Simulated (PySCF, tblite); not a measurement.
**C₅H₁₀F₂SeSi: geometry, infrared bands and NMR shifts**

Wanted: the infrared bands and NMR shifts of C₅H₁₀F₂SeSi (`FC(F)C[C@@H]1C[C@H]1[Se][SiH3]`), by calculation.

Programs: tblite 0.8.0 and PySCF 2.14.0, with density-fitted response routines of our own. Each step states its level of theory. These are calculated values for one molecule in the gas phase, unless marked as measured. Atoms count from 0, in the outputs and in this text.

## (1) The molecule as given

19 atoms, charge 0, multiplicity 1; geometry from: force field or distance geometry start.

Bonds of the start (Å): F0–C1 1.38, C1–F2 1.37, C1–C3 1.52, C3–C4 1.54, C4–C5 1.52, C5–C6 1.53, C6–Se7 1.95, Se7–Si8 2.27, C6–C4 1.51, C1–H9 1.12, C3–H10 1.12, C3–H11 1.11, C4–H12 1.11, C5–H13 1.11, C5–H14 1.11, C6–H15 1.13, Si8–H16 1.48, Si8–H17 1.47, Si8–H18 1.47.

## (2) Geometry optimisation with GFN2-xTB

What the job is given:

```
{"job": {"kind": "relax", "xc": "GFN2-xTB", "basis": "xTB"}, "charge": 0, "multiplicity": 1}
F     -0.694500     1.808700    -1.790200
C     -1.220500     1.620600    -0.528600
F     -2.285200     2.457300    -0.330500
C     -1.666600     0.175100    -0.355800
C     -0.485200    -0.796200    -0.520300
C     -0.645000    -2.142400     0.162400
C      0.310300    -1.094200     0.732000
Se     2.198000    -1.491500     0.416700
Si     2.718100     0.721600     0.451000
H     -0.440200     1.862800     0.236900
H     -2.140700     0.053100     0.652500
H     -2.438400    -0.071600    -1.111900
H      0.066000    -0.823100    -1.479900
H     -0.146800    -2.985800    -0.369600
H     -1.573100    -2.271500     0.759100
H     -0.035000    -0.618000     1.691000
H      2.227000     1.324800     1.705700
H      2.071300     1.388300    -0.692000
H      4.170900     0.891400     0.364200
```

Started as:

```
$ OMP_NUM_THREADS=1 python probes_run.py task.json out
```

This one command runs all jobs of the session in turn.

**Question.** This job is followed by: GFN2-xTB harmonic vibrations, gas phase; GIAO PBE0/pcSseg-1 NMR shielding, non-relativistic, gas phase. Predict these results of the whole session: strongest single infrared mode (GFN2-xTB); zero-point energy (GFN2-xTB); 13C shifts against TMS (PBE0/pcSseg-1); 1H shifts against TMS (PBE0/pcSseg-1, means over atoms taken as alike); 19F shifts against CFCl3 (PBE0/pcSseg-1); 77Se shifts against Me2Se (PBE0/pcSseg-1); 29Si shifts against TMS (PBE0/pcSseg-1).

The runs gave:

| quantity | value |
| --- | --- |
| strongest single infrared mode (GFN2-xTB) | 748 cm⁻¹, 641 km/mol |
| zero-point energy (GFN2-xTB) | 84.5 kcal/mol |
| 13C shifts against TMS (PBE0/pcSseg-1) | 123.9, 43.5, 21.0, 20.7, 16.5 ppm |
| 1H shifts against TMS (PBE0/pcSseg-1, means over atoms taken as alike) | 6.17, 4.71, 2.61, 1.59, 1.06, 1.00, 0.81, 0.70 ppm |
| 19F shifts against CFCl3 (PBE0/pcSseg-1) | -133.2, -140.7 ppm |
| 77Se shifts against Me2Se (PBE0/pcSseg-1) | -156 ppm |
| 29Si shifts against TMS (PBE0/pcSseg-1) | -61.9 ppm |

What this shows: Over 77 steps the energy fell by 0.374 eV; of the close pairs, C6–H15 changed most, 1.125 to 1.084 Å. All 51 modes are real, so the xTB geometry is a minimum. The strongest single mode, at 748 cm⁻¹, is spread over several atoms, H18, H17, H16 among them. GFN2-xTB is a fitted tight-binding method: band positions and strengths are rough. Its intensities can rank the bands wrongly. The most deshielded hydrogen is H9 (hydrogen on an sp3 CH bonded to 2 F), at 6.17 ppm: its carbon carries F, an electronegative neighbour. At PBE0/pcSseg-1: The widest tensor belongs to Se7: span 1207 ppm, with a paramagnetic part of -1086 ppm. Spin-orbit coupling is left out, which matters for shieldings and couplings at and beside the heavy atoms.

Wall-clock with 19 atoms in the input: PBE0/pcSseg-1 NMR shielding in PySCF, 1.7 min, on one thread of Arm Neoverse N1. The hosts were shared with other jobs.
